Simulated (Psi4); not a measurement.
**BPH3F3 (SMILES [BH3-][P+](F)(F)F) at 3 levels**

Aim: a comparison of 3 runs (HF/6-31G*, MP2/6-31G*, CCSD/6-31G*) of BPH3F3. 

The calculation is run with Psi4 1.11.

### 1 The molecule

The species is BPH3F3 (8 atoms), meant as a singlet with charge 0. As SMILES, `[BH3-][P+](F)(F)F`. The P2–F5 distance was set to 2.313 Å, away from the relaxed value. At this shape a bond of the SMILES string is far longer than usual.

Bond lengths: B1–P2 1.835 Å, P2–F3 1.542 Å, P2–F4 1.542 Å, B1–H6 1.207 Å, B1–H7 1.207 Å, B1–H8 1.207 Å. Angles: B1–P2–F3 117.7°, B1–P2–F4 117.7°, F3–P2–F4 100.1°, P2–B1–H6 102.9°, P2–B1–H7 102.9°, P2–B1–H8 102.9°, H6–B1–H7 115.1°, H6–B1–H8 115.1°, H7–B1–H8 115.1°.

### 2 A single-point energy at HF/6-31G(d) (spherical functions) (run 1)

Input file calc.in:

```
memory 2.2 GB

molecule {
  0 1
  B     -0.641672     1.043611     1.024214
  P     -0.506482    -0.576679     0.173574
  F     -0.260362    -1.825309     1.044664
  F     -1.717652    -1.056399    -0.651896
  F      1.178770    -0.833130    -1.390240
  H     -1.584502     0.883811     1.761234
  H     -0.827802     1.812831     0.112474
  H      0.427588     1.149631     1.574754
  units angstrom
  symmetry c1
}

set reference rhf
set puream true
set e_convergence 1e-09
set d_convergence 1e-08
set scf_type pk

energy("hf/6-31G*")
```

The run is started by

```sh
psi4 -n 1 calc.in calc.out
```

calc.out:

```text
[...]
  Running in c1 symmetry.
[...]
  Nuclear repulsion =  244.571821390108283
[...]
  Multiplicity = 1
[...]
  Nalpha       = 25
  Nbeta        = 25
[...]
    Number of basis functions: 80
[...]
   @RHF iter   1:  -665.18106088833156   -8.71908e-01   7.58474e-03 DIIS/ADIIS
[...]
   @RHF iter  14:  -665.36879718647015   -4.32010e-12   3.22924e-09 DIIS
[...]
  @RHF Final Energy:  -665.36879718647015
   => Energetics <=
    Nuclear Repulsion Energy =            244.5718213901082834
    One-Electron Energy =               -1408.4427556504515451
    Two-Electron Energy =                 498.5021370738732003
    Total Energy =                       -665.3687971864701467
[...]
 Multipole Moments:
 ------------------------------------------------------------------------------------
     Multipole            Electronic (a.u.)      Nuclear  (a.u.)        Total (a.u.)
 ------------------------------------------------------------------------------------
 L = 1.  Multiply by 2.5417464519 to convert [e a0] to [Debye]
 Dipole X            :         -0.2679230           -0.7692370           -1.0371600
 Dipole Y            :         -5.5935352            5.2905631           -0.3029721
 Dipole Z            :         -2.3057413            3.0591780            0.7534366
 Magnitude           :                                                    1.3172546
[...]
```

Run time: 3.6 s. Hardware: 1 thread of AMD EPYC 7B13 (Zen 3), shared host; peak memory 0.26 GiB.

### 3 A single-point energy at MP2/6-31G(d) (spherical functions) (run 2)

Input file job.dat:

```
memory 2200 MB

molecule mol {
  0 1
  B     -0.641672     1.043611     1.024214
  P     -0.506482    -0.576679     0.173574
  F     -0.260362    -1.825309     1.044664
  F     -1.717652    -1.056399    -0.651896
  F      1.178770    -0.833130    -1.390240
  H     -1.584502     0.883811     1.761234
  H     -0.827802     1.812831     0.112474
  H      0.427588     1.149631     1.574754
  symmetry c1
  no_reorient
  no_com
}

set basis 6-31G*
set puream true
set e_convergence 1e-09
set d_convergence 1e-08
set scf_type pk
set num_frozen_docc 9
set mp2_type conv

E, wfn = energy('mp2', return_wfn=True)
```

The run is started by

```sh
psi4 -n 1 job.dat job.out
```

job.out:

```text
[...]
  Running in c1 symmetry.
[...]
  Nuclear repulsion =  244.571821390108283
[...]
  Multiplicity = 1
[...]
  Nalpha       = 25
  Nbeta        = 25
[...]
    Number of basis functions: 80
[...]
   @RHF iter   1:  -665.18106088833281   -8.71908e-01   7.58474e-03 DIIS/ADIIS
[...]
   @RHF iter  14:  -665.36879718647037   -3.52429e-12   3.22924e-09 DIIS
[...]
  @RHF Final Energy:  -665.36879718647037
   => Energetics <=
    Nuclear Repulsion Energy =            244.5718213901082834
    One-Electron Energy =               -1408.4427556504529093
    Two-Electron Energy =                 498.5021370738742803
    Total Energy =                       -665.3687971864703741
[...]
 Multipole Moments:
 ------------------------------------------------------------------------------------
     Multipole            Electronic (a.u.)      Nuclear  (a.u.)        Total (a.u.)
 ------------------------------------------------------------------------------------
 L = 1.  Multiply by 2.5417464519 to convert [e a0] to [Debye]
 Dipole X            :         36.7261858          -37.7633458           -1.0371600
 Dipole Y            :         62.0946489          -62.3976209           -0.3029721
 Dipole Z            :         -3.3962016            4.1496383            0.7534366
 Magnitude           :                                                    1.3172546
[...]
	SCS-MP2 Total Energy (a.u.)        :  -666.09227069294616
	SOS-MP2 Total Energy (a.u.)        :  -666.08057845199050
	SCSN-MP2 Total Energy (a.u.)       :  -665.71962491732802
[...]
	SOS-PI-MP2 Total Energy (a.u.)     :  -666.13533085703045
[...]
	MP2 Total Energy (a.u.)            :  -666.11565517485769
[...]
```

Wall time 5.7 s (1 thread of AMD EPYC 7B13 (Zen 3), shared host); peak memory 0.36 GiB.

### 4 A single-point energy at CCSD/6-31G(d) (spherical functions) (run 3)

Input file bf3h3p.inp:

```
memory 2200 mb

molecule system {
  0 1
  B     -1.21258434     1.97213897     1.93548395
  P     -0.95711227    -1.08976537     0.32800732
  F     -0.49201287    -3.44933410     1.97412885
  F     -3.24589186    -1.99630479    -1.23190490
  F      2.22755246    -1.57438753    -2.62717285
  H     -2.99427482     1.67016074     3.32824990
  H     -1.56431907     3.42575410     0.21254506
  H      0.80802421     2.17248773     2.97585377
  units au
  symmetry c1
  no_reorient
  no_com
}

set globals {
  puream          true
  e_convergence   1e-09
  d_convergence   1e-08
  scf_type        pk
  num_frozen_docc 9
}

energy_value, wavefunction = energy('ccsd/6-31G*', return_wfn=True)
```

The run is started by

```sh
psi4 -i bf3h3p.inp -o bf3h3p.out -n 1
```

bf3h3p.out:

```text
[...]
  Running in c1 symmetry.
[...]
  Nuclear repulsion =  244.571821579032132
[...]
  Multiplicity = 1
[...]
  Nalpha       = 25
  Nbeta        = 25
[...]
    Number of basis functions: 80
[...]
   @RHF iter   1:  -665.18106088878631   -8.71908e-01   7.58474e-03 ADIIS/DIIS
[...]
   @RHF iter  14:  -665.36879718672412   -4.32010e-12   3.22922e-09 DIIS
[...]
  @RHF Final Energy:  -665.36879718672412
   => Energetics <=
    Nuclear Repulsion Energy =            244.5718215790321324
    One-Electron Energy =               -1408.4427560237845682
    Two-Electron Energy =                 498.5021372580283696
    Total Energy =                       -665.3687971867241231
[...]
 Multipole Moments:
 ------------------------------------------------------------------------------------
     Multipole            Electronic (a.u.)      Nuclear  (a.u.)        Total (a.u.)
 ------------------------------------------------------------------------------------
 L = 1.  Multiply by 2.5417464519 to convert [e a0] to [Debye]
 Dipole X            :         36.7261858          -37.7633459           -1.0371600
 Dipole Y            :         62.0946489          -62.3976209           -0.3029721
 Dipole Z            :         -3.3962016            4.1496382            0.7534366
 Magnitude           :                                                    1.3172546
[...]
      * MP2 total energy                      = -666.115655174971266
[...]
      * CCSD total energy                     = -666.135115208614820
[...]
```

It took 40 s on 1 thread of AMD EPYC 7B13 (Zen 3), shared host; peak memory 0.42 GiB.

### 5 Overview of the runs

| run | level | frozen core orbitals | mp2 type | energy (Eh) | HOMO energy (eV) | LUMO energy (eV) | HOMO–LUMO gap (eV) | wall time |
| --- | --- | --- | --- | --- | --- | --- | --- | --- |
| 1 | HF/6-31G* (spherical functions) | 0 | – | -665.368797 | -13.39 | -0.53 | 12.87 | 3.6 s |
| 2 | MP2/6-31G* (spherical functions) | 9 | conv | -666.115655 | -13.39 | -0.53 | 12.87 | 5.7 s |
| 3 | CCSD/6-31G* (spherical functions) | 9 | – | -666.135115 | -13.39 | -0.53 | 12.87 | 40 s |

### 6 Results

| quantity | value |
| --- | --- |
| run 3: total energy | -666.13512 Eh |
| run 3: HOMO energy (Hartree–Fock orbitals) | -13.39 eV |
| run 3: LUMO energy (Hartree–Fock orbitals) | -0.53 eV |
| run 3: HOMO–LUMO gap (Hartree–Fock orbitals) | 12.87 eV |
| run 3: correlation energy (9 core orbitals frozen) | -766.3 mEh |
| run 3: T1 diagnostic | 0.020 |

In words: Below the HF energy at the same shape and in the same basis (6-31G*): MP2 -746.9 mEh; CCSD -766.3 mEh. All runs together took 49 s, the longest 40 s.
